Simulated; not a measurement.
# MnH2O2: a trial structure relaxed, part 3 of 3

Where does MnH2O2 go from the start given, ThCr2Si2 type (I4/mmm, No. 139)?

DFT PBE, scalar-relativistic, plane waves, PAW. The steps go on from the part before.

### 5 Changed: hubbard.sites [{species: Mn, l: d, u_eff: 6.0}], hubbard.double_counting fll

File input.yaml:

```yaml
crystal:
  lattice:
    - [-1.3553670074, 1.3553670074, 4.4675971205]
    - [1.3553670074, -1.3553670074, 4.4675971205]
    - [1.3553670074, 1.3553670074, -4.4675971205]
  atoms:
    - { symbol: Mn, position: [0.0, 0.0, 0.0], spin: 4.64 }
    - { symbol: H, position: [0.25, 0.75, 0.5] }
    - { symbol: H, position: [0.75, 0.25, 0.5] }
    - { symbol: O, position: [0.6498686215, 0.6498686215, 0.0], spin: 0.15 }
    - { symbol: O, position: [0.3501313785, 0.3501313785, 0.0], spin: 0.15 }
basis:
  ecutwfc: 420
kpoints:
  mp_grid: { grid: [20, 20, 20] }
hamiltonian:
  xc: pbe
  hubbard: { sites: [{ species: Mn, l: d, u_eff: 6.0 }], double_counting: fll }
scf:
  occupations: { method: gaussian, width: 0.1 }
output:
  forces: true
  eigenvalues: true
  stress: true
magnetization:
  spin_polarized: true
relax:
  adjacent_minimum: "off"
  f_tol: 0.01
  max_steps: 80
  cell: { stress_tol: 0.05 }
```

The run is started by

```
$ dft run input.yaml --threads 1 --pin off --max-ram 2560MiB --backend cpu --events-out ev --progress --plain --runs-dir out
```

The log of the run:

```text
Warning: RAYON_NUM_THREADS=1 ignored (pool sized by the plan → 1); use --threads N
basis.fft_grid_basis auto: the FFT boxes are laid along the combinations [[1, 0, 1], [0, 1, 1], [0, 0, 1]] of the cell's own vectors, 2.711, 2.711 and 4.861 Å long. The dense box has 20×20×36 points. Along the cell's own vectors, as sized, it would have 36×36×36, 3.24 times as many. Of the 16 symmetry operations that the crystal satisfies within crystal.symmetry.tolerance (time reversal apart; of a slab, those that keep its plane) the dense box along the cell's own vectors carries 16, and the one as laid loses 12 of those. basis.fft_grid_basis: typed keeps the cell's own vectors: state it where this run's energies or levels are differenced outside the engine with another run's, or held beside a run that keeps those vectors.
Mn: projections on atomic orbitals take those of the free atom [Ne] 3s2 3p6 3d5 4s2, of charge +0.00 (hamiltonian.pseudopotentials.projection_atoms); the dataset's partial waves leave at most 9.0e-7 of an orbital's norm unspanned inside its sphere
H: projections on atomic orbitals take those of the free atom 1s1, of charge +0.00 (hamiltonian.pseudopotentials.projection_atoms); the dataset's partial waves leave at most 1.2e-11 of an orbital's norm unspanned inside its sphere
O: projections on atomic orbitals take those of the free atom [He] 2s2 2p4, of charge +0.00 (hamiltonian.pseudopotentials.projection_atoms); the dataset's partial waves leave at most 1.9e-8 of an orbital's norm unspanned inside its sphere
Engine: dft, x86_64-unknown-linux-gnu
Pseudopotentials: kind: paw
Pseudopotential: Mn, paw, valence charge 15, recommended cutoff 420 eV (normal), Mn.paw
Pseudopotential: H, paw, valence charge 1, recommended cutoff 420 eV (normal), H.paw
Pseudopotential: O, paw, valence charge 6, recommended cutoff 420 eV (normal), O.paw
Functional definition: PBE
  parameter kappa = 0.804
  parameter beta = 0.06672455060314922
  exchange = pbe_x(kappa = kappa, mu = beta*pi^2/3)
  correlation = pbe_c(beta = beta)
Crystal: 5 atoms, lattice volume = 32.828 Å³
Basis set: ecut = 420 eV, 659 PW (Γ), FFT grids on a1+a3, a2+a3, a3, exchange–correlation on 40×40×72 points (8 copies of the dense FFT grid, shifted against one another)
Bands: 22, of which v1, the nominal top of the filled ones, is band 15 counted from 1 (14 counted from 0)
Symmetry: 16 space group operations
Space group: I4/mmm (ITA 139), of the structure as read, at distance tolerance 3.2e-5 Å
Magnetic group: BNS 139.531 (UNI 1191), of the structure as read, at distance tolerance 3.2e-5 Å
k-points: 641 of 8000
Non-local potential: Mn, projectors of the file, l = 0: 3, l = 1: 2, l = 2: 3, l = 3: 1
Non-local potential: H, projectors of the file, l = 0: 2, l = 1: 1
Non-local potential: O, projectors of the file, l = 0: 2, l = 1: 2, l = 2: 1
PAW form: soft (Blöchl's): semilocal exchange-correlation on the pseudo side does not see the compensation charge
PAW one-centre angular grid: Mn, 590 points (default); XC on 64 Gauss nodes
PAW one-centre angular grid: H, 110 points (default); XC on 64 Gauss nodes
PAW one-centre angular grid: O, 110 points (default); XC on 64 Gauss nodes
Starting moments: Σ|m| = 4.94 μB on 3 of 5 sites
Initial wavefunctions: pseudopotential atomic-orbital guess
Functional: x = pbe(κ = 0.804, μ = 0.2195149727645171), c = pbe(β = 0.06672455060314922)
SCF iter   1: F=—  HF=-5069.530147 eV  |F-HF|=—  |Δ(HF+E_count)|=         —  Δρ=4.54e-1 (↑1.86e-1 ↓4.54e-1)  dr2=1.63e2  dr2_m=7.18e0  M=2.109 μB ∫|m|=2.109 μB  β_m=0.30  ethr=3.10e-3  ⟨swp⟩=4.1  Hψ=108348  notcnv=0
preconditioner: auto → Kerker (q_TF=auto, 2.672 Å⁻¹)  [metal: Δε(μ)=0.001 eV  Ē_g=13.579 eV  σ=0.100 eV  W_gap=0.01  n_scr=10 (ndim 8)  ℏωp=29.7 eV  f_vac=0.000  D(μ)=4.08/eV (n_scr^D=54)]
spin=Collinear: Kerker preconditioning applied to the charge; magnetization (m = ρ↑ − ρ↓) channel mixes plain (no charge-response kernel on spin).
SCF iter   2: F=—  HF=-5061.718797 eV  |F-HF|=—  |Δ(HF+E_count)|=    7.81e0  Δρ=1.28e-1 (↑8.72e-2 ↓1.28e-1)  dr2=7.46e0  dr2_m=1.44e0  M=5.000 μB ∫|m|=5.000 μB  β_m=0.30  ethr=3.10e-3  ⟨swp⟩=4.0  Hψ=82318  notcnv=0  defer=2031
preconditioner: auto → none  [insulator: Δε(μ)=1.854 eV  Ē_g=14.196 eV  σ=0.100 eV  W_gap=1.00  n_scr=10 (ndim 8)  ℏωp=29.7 eV  f_vac=0.000  D(μ)=0.00/eV (n_scr^D=0)  ε∞_Penn≈5.4]
SCF iter   3: F=—  HF=-5059.958674 eV  |F-HF|=—  |Δ(HF+E_count)|=    1.76e0  Δρ=8.01e-2 (↑4.18e-2 ↓8.01e-2)  dr2=1.09e0  dr2_m=8.45e-1  M=5.000 μB ∫|m|=5.000 μB  β_m=0.30  ethr=3.10e-3  ⟨swp⟩=3.2  Hψ=64998  notcnv=0  defer=1980
SCF iter   4: F=—  HF=-5059.992690 eV  |F-HF|=—  |Δ(HF+E_count)|=   3.40e-2  Δρ=5.26e-2 (↑3.29e-2 ↓5.26e-2)  dr2=2.01e-1  dr2_m=5.23e-1  M=5.000 μB ∫|m|=5.000 μB  β_m=0.30  ethr=3.10e-3  ⟨swp⟩=2.9  Hψ=56938  notcnv=0  defer=2008
SCF iter   5: F=—  HF=-5060.172471 eV  |F-HF|=—  |Δ(HF+E_count)|=   1.80e-1  Δρ=3.45e-2 (↑3.11e-2 ↓3.45e-2)  dr2=1.90e-2  dr2_m=3.20e-1  M=5.000 μB ∫|m|=5.000 μB  β_m=0.30  ethr=6.92e-4  ⟨swp⟩=2.7  Hψ=53795  notcnv=0  defer=2008
SCF iter   6: F=—  HF=-5060.255424 eV  |F-HF|=—  |Δ(HF+E_count)|=   8.30e-2  Δρ=2.43e-2 (↑2.35e-2 ↓2.43e-2)  dr2=2.77e-3  dr2_m=1.71e-1  M=5.000 μB ∫|m|=5.001 μB  β_m=0.30  ethr=6.56e-5  ⟨swp⟩=2.0  Hψ=54259  notcnv=0  defer=2008
Mixer restart at iter 6: flushing history
spin-set hold released at iteration 6 (site moments contracting): the magnetisation degrees of freedom join the quasi-Newton model from the next iteration; the mixer history was flushed
SCF iter   7: F=—  HF=-5060.287580 eV  |F-HF|=—  |Δ(HF+E_count)|=   3.22e-2  Δρ=1.77e-2 (↑1.68e-2 ↓1.77e-2)  dr2=1.69e-3  dr2_m=8.88e-2  M=5.000 μB ∫|m|=5.001 μB  β_m=0.65  ethr=9.55e-6  ⟨swp⟩=2.3  Hψ=41613  notcnv=0  defer=2008
SCF iter   8: F=—  HF=-5060.323536 eV  |F-HF|=—  |Δ(HF+E_count)|=   3.60e-2  Δρ=1.73e-3 (↑1.73e-3 ↓7.17e-4)  dr2=1.72e-3  dr2_m=8.49e-5  M=5.000 μB ∫|m|=5.002 μB  β_m=0.52  ethr=5.83e-6  ⟨swp⟩=2.1  Hψ=50742  notcnv=0  defer=2007
SCF iter   9: F=—  HF=-5060.323085 eV  |F-HF|=—  |Δ(HF+E_count)|=   4.51e-4  Δρ=6.71e-4 (↑3.40e-4 ↓6.71e-4)  dr2=5.46e-5  dr2_m=7.10e-5  M=5.000 μB ∫|m|=5.002 μB  β_m=0.57  ethr=5.83e-6  ⟨swp⟩=2.3  Hψ=42487  notcnv=0  defer=2003
SCF iter  10: F=—  HF=-5060.323102 eV  |F-HF|=—  |Δ(HF+E_count)|=   1.75e-5  Δρ=3.08e-4 (↑2.46e-4 ↓3.08e-4)  dr2=1.57e-6  dr2_m=2.28e-5  M=5.000 μB ∫|m|=5.002 μB  β_m=0.79  ethr=1.88e-7  ⟨swp⟩=1.9  Hψ=37014  notcnv=0  defer=2003
SCF iter  11: F=—  HF=-5060.323119 eV  |F-HF|=—  |Δ(HF+E_count)|=   1.61e-5  Δρ=4.95e-5 (↑4.95e-5 ↓3.47e-5)  dr2=1.22e-6  dr2_m=4.40e-7  M=5.000 μB ∫|m|=5.002 μB  β_m=0.70  ethr=5.41e-9  ⟨swp⟩=2.1  Hψ=43696  notcnv=0  defer=2003
iter 12 did not close the SCF: its close was put off until two iterations running show no level that it waits for move by more than its bar (scf_convergence_deferred on its scf_iter line)
SCF iter  12: F=-5060.323118 eV  HF=-5060.323118 eV  |F-HF|=8.92e-9  |Δ(HF+E_count)|=   1.11e-7  Δρ=1.55e-5 (↑7.31e-6 ↓1.55e-5)  dr2=6.79e-8  dr2_m=3.37e-8  M=5.000 μB ∫|m|=5.002 μB  β_m=0.71  ethr=3.45e-10  ⟨swp⟩=7.9  Hψ=136281  notcnv=0
iter 13 did not close the SCF: its close was put off until two iterations running show no level that it waits for move by more than its bar (scf_convergence_deferred on its scf_iter line)
SCF iter  13: F=-5060.323118 eV  HF=-5060.323118 eV  |F-HF|=3.96e-9  |Δ(HF+E_count)|=   4.36e-8  Δρ=6.78e-6 (↑6.78e-6 ↓2.41e-6)  dr2=8.93e-9  dr2_m=4.25e-9  M=5.000 μB ∫|m|=5.002 μB  β_m=0.64  ethr=2.34e-10  ⟨swp⟩=2.1  Hψ=85349  notcnv=0
SCF iter  14: F=-5060.323118 eV  HF=-5060.323118 eV  |F-HF|=4.58e-10  |Δ(HF+E_count)|=   1.62e-9  Δρ=1.10e-6 (↑9.58e-7 ↓1.10e-6)  dr2=1.11e-10  dr2_m=2.83e-10  M=5.000 μB ∫|m|=5.002 μB  ethr=3.08e-11  ⟨swp⟩=1.5  Hψ=81880  notcnv=0
SCF 1 converged in 14 iterations: F = -5060.323118 eV  dr2 = 1.11e-10
relax step   1: F+E_penalty+E_count = -5060.32311845 eV  Δ(F+E_penalty+E_count) = +0.000e0 eV  max|allowed force component| = 1.681e-1 eV/Å  Δτ_max = 0.0000 Å  P = +5.597 GPa  Ω = 32.828 Å³  (14 SCF iters, dr2 threshold 1.00e-7 eV, accepted)
Crystal: 5 atoms, lattice volume = 33.588 Å³
Basis set: ecut = 420 eV, 675 PW (Γ), FFT grids on a1+a3, a2+a3, a3, exchange–correlation on 40×40×72 points (8 copies of the dense FFT grid, shifted against one another)
Initial density: handed on by an earlier stage of this run
Starting moments: Σ|m| = 4.94 μB on 3 of 5 sites; this step starts from the density that it was given
Initial wavefunctions: those handed on with the density
iter 1 solved again at ethr=3.84e-5 eV; its pass at ethr=3.10e-3 eV (dr2=1.11e-2 eV) is discarded
SCF iter   1: F=—  HF=-5060.342037 eV  |F-HF|=—  |Δ(HF+E_count)|=         —  Δρ=2.37e-3 (↑2.37e-3 ↓2.14e-3)  dr2=1.12e-2  dr2_m=1.74e-4  M=5.000 μB ∫|m|=5.002 μB  β_m=0.30  ethr=3.84e-5  ⟨swp⟩=1.2  Hψ=145961  notcnv=0
preconditioner: auto → none  [insulator: Δε(μ)=1.191 eV  Ē_g=13.974 eV  σ=0.100 eV  W_gap=1.00  n_scr=10 (ndim 8)  ℏωp=29.4 eV  f_vac=0.000  D(μ)=0.00/eV (n_scr^D=0)  ε∞_Penn≈5.4]
SCF iter   2: F=—  HF=-5060.338721 eV  |F-HF|=—  |Δ(HF+E_count)|=   3.32e-3  Δρ=1.04e-3 (↑1.04e-3 ↓1.01e-3)  dr2=7.57e-4  dr2_m=8.57e-5  M=5.000 μB ∫|m|=5.002 μB  β_m=0.34  ethr=3.84e-5  ⟨swp⟩=2.4  Hψ=43815  notcnv=0
SCF iter   3: F=—  HF=-5060.338681 eV  |F-HF|=—  |Δ(HF+E_count)|=   4.07e-5  Δρ=5.71e-4 (↑5.69e-4 ↓5.71e-4)  dr2=1.04e-4  dr2_m=4.22e-5  M=5.000 μB ∫|m|=5.002 μB  β_m=0.44  ethr=2.61e-6  ⟨swp⟩=2.3  Hψ=37729  notcnv=0
SCF iter   4: F=—  HF=-5060.338768 eV  |F-HF|=—  |Δ(HF+E_count)|=   8.76e-5  Δρ=3.12e-4 (↑3.12e-4 ↓2.18e-4)  dr2=2.66e-5  dr2_m=1.00e-5  M=5.000 μB ∫|m|=5.002 μB  β_m=0.48  ethr=3.60e-7  ⟨swp⟩=2.3  Hψ=40139  notcnv=0
SCF iter   5: F=—  HF=-5060.338793 eV  |F-HF|=—  |Δ(HF+E_count)|=   2.51e-5  Δρ=5.36e-5 (↑5.29e-5 ↓5.36e-5)  dr2=4.59e-7  dr2_m=5.89e-7  M=5.000 μB ∫|m|=5.002 μB  β_m=0.66  ethr=1.72e-9  ⟨swp⟩=4.8  Hψ=133564  notcnv=0
SCF iter   6: F=-5060.338795 eV  HF=-5060.338795 eV  |F-HF|=2.11e-8  |Δ(HF+E_count)|=   1.59e-6  Δρ=1.02e-5 (↑1.02e-5 ↓9.61e-6)  dr2=5.27e-8  dr2_m=1.25e-8  M=5.000 μB ∫|m|=5.002 μB  ethr=1.58e-9  ⟨swp⟩=5.4  Hψ=109966  notcnv=0
SCF 2 converged in 6 iterations: F = -5060.338795 eV  dr2 = 5.27e-8
relax step   2: F+E_penalty+E_count = -5060.33879498 eV  Δ(F+E_penalty+E_count) = -1.568e-2 eV  max|allowed force component| = 3.160e-2 eV/Å  Δτ_max = 0.0085 Å  P = +1.339 GPa  Ω = 33.588 Å³  energy of the carried Pulay correction = -4.283e-3 eV  (6 SCF iters, dr2 threshold 5.00e-7 eV, accepted)
Crystal: 5 atoms, lattice volume = 33.922 Å³
iter 1 solved again at ethr=4.79e-6 eV; its pass at ethr=3.10e-3 eV (dr2=1.39e-3 eV) is discarded
SCF iter   1: F=—  HF=-5060.338352 eV  |F-HF|=—  |Δ(HF+E_count)|=         —  Δρ=1.19e-3 (↑1.19e-3 ↓7.68e-4)  dr2=1.41e-3  dr2_m=4.63e-5  M=5.000 μB ∫|m|=5.002 μB  β_m=0.30  ethr=4.79e-6  ⟨swp⟩=1.9  Hψ=140098  notcnv=0
preconditioner: auto → none  [insulator: Δε(μ)=1.115 eV  Ē_g=13.885 eV  σ=0.100 eV  W_gap=1.00  n_scr=10 (ndim 8)  ℏωp=29.2 eV  f_vac=0.000  D(μ)=0.00/eV (n_scr^D=0)  ε∞_Penn≈5.4]
SCF iter   2: F=—  HF=-5060.337957 eV  |F-HF|=—  |Δ(HF+E_count)|=   3.94e-4  Δρ=4.84e-4 (↑4.84e-4 ↓4.43e-4)  dr2=1.37e-4  dr2_m=1.25e-5  M=5.000 μB ∫|m|=5.002 μB  β_m=0.35  ethr=4.79e-6  ⟨swp⟩=2.0  Hψ=41136  notcnv=0
SCF iter   3: F=—  HF=-5060.337959 eV  |F-HF|=—  |Δ(HF+E_count)|=   2.03e-6  Δρ=2.55e-4 (↑2.48e-4 ↓2.55e-4)  dr2=2.42e-5  dr2_m=5.82e-6  M=5.000 μB ∫|m|=5.002 μB  β_m=0.47  ethr=4.74e-7  ⟨swp⟩=2.5  Hψ=40742  notcnv=0
SCF iter   4: F=—  HF=-5060.337977 eV  |F-HF|=—  |Δ(HF+E_count)|=   1.78e-5  Δρ=1.29e-4 (↑1.29e-4 ↓8.95e-5)  dr2=6.34e-6  dr2_m=1.18e-6  M=5.000 μB ∫|m|=5.002 μB  β_m=0.47  ethr=8.34e-8  ⟨swp⟩=2.3  Hψ=40593  notcnv=0
SCF iter   5: F=-5060.337981 eV  HF=-5060.337980 eV  |F-HF|=3.04e-7  |Δ(HF+E_count)|=   3.24e-6  Δρ=2.62e-5 (↑2.39e-5 ↓2.62e-5)  dr2=1.18e-7  dr2_m=1.23e-7  M=5.000 μB ∫|m|=5.002 μB  ethr=1.72e-9  ⟨swp⟩=3.4  Hψ=118224  notcnv=0
SCF 3 converged in 5 iterations: F = -5060.337981 eV  dr2 = 1.18e-7
relax step   3: F+E_penalty+E_count = -5060.33798063 eV  Δ(F+E_penalty+E_count) = +8.144e-4 eV  max|allowed force component| = 2.617e-2 eV/Å  Δτ_max = 0.0024 Å  P = -0.342 GPa  Ω = 33.922 Å³  energy of the carried Pulay correction = -6.133e-3 eV  (5 SCF iters, dr2 threshold 5.00e-7 eV, accepted)
[... 8 lines left out ...]
relax step   4: F+E_penalty+E_count = -5060.33878416 eV  Δ(F+E_penalty+E_count) = -8.035e-4 eV  max|allowed force component| = 2.034e-3 eV/Å  Δτ_max = 0.0010 Å  P = +0.001 GPa  Ω = 33.851 Å³  energy of the carried Pulay correction = -5.741e-3 eV  (4 SCF iters, dr2 threshold 5.00e-7 eV, accepted)
[... 10 lines left out ...]
relax step   5: F+E_penalty+E_count = -5060.34546691 eV  Δ(F+E_penalty+E_count) = -6.683e-3 eV  max|allowed force component| = 5.761e-4 eV/Å  Δτ_max = 0.0000 Å  P = +0.289 GPa  Ω = 33.851 Å³  stress off target by 3.23e-1 GPa  SCF on the basis re-selected at this cell (its energy is not comparable with the rows above)  (6 SCF iters)
[... 9 lines left out ...]
relax step   6: F+E_penalty+E_count = -5060.34522609 eV  Δ(F+E_penalty+E_count) = +2.408e-4 eV  max|allowed force component| = 2.079e-3 eV/Å  Δτ_max = 0.0001 Å  P = +0.027 GPa  Ω = 33.905 Å³  energy of the carried Pulay correction = -2.965e-4 eV  (4 SCF iters, dr2 threshold 2.61e-7 eV, accepted)
iter 1 solved again at ethr=1.23e-9 eV; its pass at ethr=3.10e-3 eV (dr2=3.57e-7 eV) is discarded
SCF iter   1: F=—  HF=-5060.345516 eV  |F-HF|=—  |Δ(HF+E_count)|=         —  Δρ=1.99e-5 (↑1.99e-5 ↓1.34e-5)  dr2=9.22e-8  dr2_m=4.21e-8  M=5.000 μB ∫|m|=5.002 μB  β_m=0.30  ethr=1.23e-9  ⟨swp⟩=3.4  Hψ=193079  notcnv=0
preconditioner: auto → none  [insulator: Δε(μ)=1.121 eV  Ē_g=13.881 eV  σ=0.100 eV  W_gap=1.00  n_scr=10 (ndim 8)  ℏωp=29.2 eV  f_vac=0.000  D(μ)=0.00/eV (n_scr^D=0)  ε∞_Penn≈5.4]
SCF iter   2: F=—  HF=-5060.345516 eV  |F-HF|=—  |Δ(HF+E_count)|=   4.59e-8  Δρ=1.25e-5 (↑1.25e-5 ↓1.05e-5)  dr2=2.92e-8  dr2_m=2.19e-8  M=5.000 μB ∫|m|=5.002 μB  β_m=0.51  ethr=3.18e-10  ⟨swp⟩=1.5  Hψ=32896  notcnv=0
SCF iter   3: F=—  HF=-5060.345516 eV  |F-HF|=—  |Δ(HF+E_count)|=   5.89e-8  Δρ=7.02e-6 (↑7.02e-6 ↓3.38e-6)  dr2=2.07e-8  dr2_m=3.46e-9  M=5.000 μB ∫|m|=5.002 μB  β_m=0.47  ethr=1.01e-10  ⟨swp⟩=2.1  Hψ=38967  notcnv=0
SCF iter   4: F=—  HF=-5060.345516 eV  |F-HF|=—  |Δ(HF+E_count)|=   2.77e-9  Δρ=6.60e-7 (↑5.98e-7 ↓6.60e-7)  dr2=9.96e-11  dr2_m=6.87e-11  M=5.000 μB ∫|m|=5.002 μB  β_m=0.68  ethr=7.15e-11  ⟨swp⟩=2.2  Hψ=40804  notcnv=0
SCF iter   5: F=-5060.345516 eV  HF=-5060.345516 eV  |F-HF|=4.55e-12  |Δ(HF+E_count)|=  7.73e-11  Δρ=1.78e-7 (↑1.54e-7 ↓1.78e-7)  dr2=1.35e-11  dr2_m=5.05e-12  M=5.000 μB ∫|m|=5.002 μB  ethr=1.00e-12  ⟨swp⟩=3.9  Hψ=79588  notcnv=0
SCF 7 converged in 5 iterations: F = -5060.345516 eV  dr2 = 1.35e-11
relax step   7: F+E_penalty+E_count = -5060.34551624 eV  Δ(F+E_penalty+E_count) = -2.901e-4 eV  max|allowed force component| = 2.017e-3 eV/Å  Δτ_max = 0.0000 Å  P = +0.033 GPa  Ω = 33.905 Å³  stress off target by 3.69e-2 GPa  SCF on the basis re-selected at this cell (its energy is not comparable with the rows above)  (5 SCF iters)
basis re-selected at this cell: Δ(F+E_penalty+E_count) = -2.901e-4 eV, ΔP = +0.006 GPa vs the last step (what re-selecting the basis moved, of the pressure what is left beyond the Pulay correction that the steps carried, after the strain that the cell walked since its last selection, with what the two solves' SCF thresholds leave and, on support functions, any second-order correction that the steps lacked; it is no measure of the basis error at this ecutwfc). This SCF's stress stands 3.69e-2 GPa from its target on what of the cell is left free (relax.cell.stress_tol is 5.00e-2 GPa) and its largest allowed force component is 2.02e-3 eV/Å (relax.f_tol is 1.00e-2 eV/Å): within both
SCF converged after 5 iterations
Magnetization: 5.0000 μB (17.0000 up, 12.0000 down)
Absolute magnetization: 5.0020 μB (∫|ρ↑−ρ↓|, with the PAW one-centre terms)
Spin contamination: 0.0072 ħ² per cell (⟨S²⟩ above its minimum at these occupations)
Per-site moments (μB) at R_I (Å): [(4.429441258887013, 0.9774173467057004), (0.01165074586838051, 0.6751386110194546), (0.01165074586838046, 0.6751386110194546), (0.05592693093594559, 0.6751386110194546), (0.055926930935945286, 0.6751386110194547)]
Free energy (F): -5060.345516 eV
Harris-Foulkes:  -5060.345516 eV  (|F-HF|=4.55e-12)
Internal energy: -5060.345516 eV  (E = F + TS)
E sigma→0 (E₀):  -5060.345516 eV
Fermi energy:    10.447824 eV
--- Per-component energies (eV) ---
  E_band       = -291.389560
  E_kinetic    = 668.727132
  E_local      = -2670.291078  (includes V_loc(G=0)·N_el)
  E_nonlocal   = 353.538494
  E_hartree    = 1052.079420
  E_xc         = -274.628661
  E_vxc        = -351.205547  (∫ρ·V_xc dr)
  E_hubbard    = 0.681458  (on-site DFT+U / exact-exchange correction)
  E_vhub       = -14.253015  (the Hubbard potential's part of the band-sum identity)
  E_paw        = -1624.228531  (= ΣΔE_a)
  E_vpaw       = -382.067713  (= ΣTr[D̂ρ^β])
  E_aug_tail   = 0.003524  (compensation charges beyond the density's cutoff)
  E_ewald      = -2566.227275
  E_smearing   = -0.000000  (= −TS)
  E_closure    = -0.000000  (closes the sum)
  Σ components = -5060.345516   (vs F -5060.345516, Δ=0.00e0)
--- Forces (eV/Å), atoms counted from 1 ---
  atom   1  Mn    -0.00000000    -0.00000000    -0.00000000
  atom   2  H      0.00000000     0.00000000     0.00000000
  atom   3  H      0.00000000     0.00000000     0.00000000
  atom   4  O      0.00000000     0.00000000    -0.00201665
  atom   5  O      0.00000000     0.00000000     0.00201665
  max |Σ_I F_I| component: 2.17e-19 eV/Å
--- Stress (GPa, compression-positive) ---
        0.036884       0.000000      -0.000000
        0.000000       0.036884       0.000000
        0.000000       0.000000       0.023954
  P = ⅓ Tr σ = 0.0326 GPa (0.326 kbar)
--- Band table (eV; the first three rows and the last of 1282) ---
  k-point 0 ↑: bands = ["-71.4160", "-40.1301", "-40.1155", "-40.1155", "-9.6291", "-6.8973", "1.5401", "3.1181", "4.5491", "4.5491", "5.3689", "5.6520", "8.8113", "8.8113", "8.8809", "8.9796", "8.9796", "11.0000", "13.5723", "17.8135", "19.1614", "25.8807"]
  k-point 1 ↑: bands = ["-71.4152", "-40.1294", "-40.1189", "-40.1187", "-9.5724", "-6.8965", "1.6106", "3.1508", "4.4826", "4.6051", "5.2992", "5.6633", "8.2092", "8.5615", "8.6082", "8.9392", "9.3560", "11.5141", "13.8357", "17.9854", "19.0310", "25.2552"]
  k-point 2 ↑: bands = ["-71.4129", "-40.1284", "-40.1279", "-40.1275", "-9.4063", "-6.8909", "1.8045", "3.2494", "4.2830", "4.7519", "5.0802", "5.7251", "7.5400", "7.8452", "8.1395", "8.8212", "9.6785", "12.5105", "14.4747", "18.4656", "18.6566", "24.2497"]
  k-point 640 ↓: bands = ["-66.3248", "-35.1225", "-35.1215", "-35.1215", "-9.1012", "-7.4248", "5.0390", "6.1096", "7.9387", "7.9387", "9.1373", "9.1373", "12.4133", "14.2098", "14.5420", "15.1376", "15.6761", "15.8408", "15.8408", "16.0615", "23.7794", "24.8349"]
Occupation matrices written to <dir>
--- Relaxed structure (5 steps of the walk, 5 accepted, 2 SCFs on fresh bases) ---
  F+E_penalty+E_count = -5060.34551624 eV   max|allowed force component| = 2.017e-3 eV/Å   (the final SCF, on the basis selected at the relaxed cell)
  cell:  # Å, volume = 33.9054 Å³
    - [-1.3752589660127494, 1.3752589660127494, 4.481675413113207]
    - [1.3752589660127494, -1.3752589660127494, 4.481675413113207]
    - [1.3752589660127494, 1.3752589660127494, -4.481675413113207]
  atoms:
    - { symbol: Mn, position: [3.5188785105314906e-20, 3.5188785105314924e-20, 1.9621537227779678e-35] }
    - { symbol: H, position: [0.25, 0.75, 0.5] }
    - { symbol: H, position: [0.75, 0.25, 0.5] }
    - { symbol: O, position: [0.6509987444403442, 0.6509987444403442, -4.8583213722720514e-36] }
    - { symbol: O, position: [0.3490012555596558, 0.3490012555596558, -3.547158879025201e-36] }
```

It took 4.1 min on 1 thread of Intel Xeon 6975P-C (Granite Rapids), shared host; peak memory 1.1 GiB.

| run | ending | energy change | pressure (GPa) | gap (eV) | abs. moment (μB) | force (eV/Å) | cycles | time |
| --- | --- | --- | --- | --- | --- | --- | --- | --- |
| step 4 | converged | 0 | 0.0 | 0.00 | 4.99 | 0.00 | - | 1.9 min |
| variant | converged | +183.3 meV/atom (U changed: no physical gain or loss) | 0.0 | 1.12 | 5.00 | 0.00 | - | 4.1 min |

Changing the Hubbard U moves the energy by +183.3 meV/atom, and a gap of 1.12 eV opens on the mesh and the final volume goes from 32.88 to 33.91 Å³. The U term adds an energy of its own, so the shift says nothing about which run is better. U shifts the shell's levels, filled ones down and empty ones up, which widens the gap here. Cost: 4.1 min against 1.9 min.

### 6 Results

This closing draws on all 3 parts. Changes of volume or cell count from the first structure of part 1.

Formation energies count from the elements, computed with the same settings in runs not shown here.

| quantity | value |
| --- | --- |
| cell (conventional) | a = 2.712 Å, b = 2.712 Å, c = 8.938 Å, α = 90.00°, β = 90.00°, γ = 90.00° |
| space group | I4/mmm (No. 139) |
| volume | 6.58 Å³/atom |
| gap on the mesh | none (metal) |
| formation energy from the elements | -0.144 eV/atom |
| largest moment | 4.23 μB |

In words: The space group stayed I4/mmm, and from the first guess the volume went from 8.73 to 6.58 Å³/atom. With -0.14 eV/atom it lies under the elements, which doesn't yet make it stable against other compounds of them. Without a U such compounds often come out metallic though many are antiferromagnetic insulators.
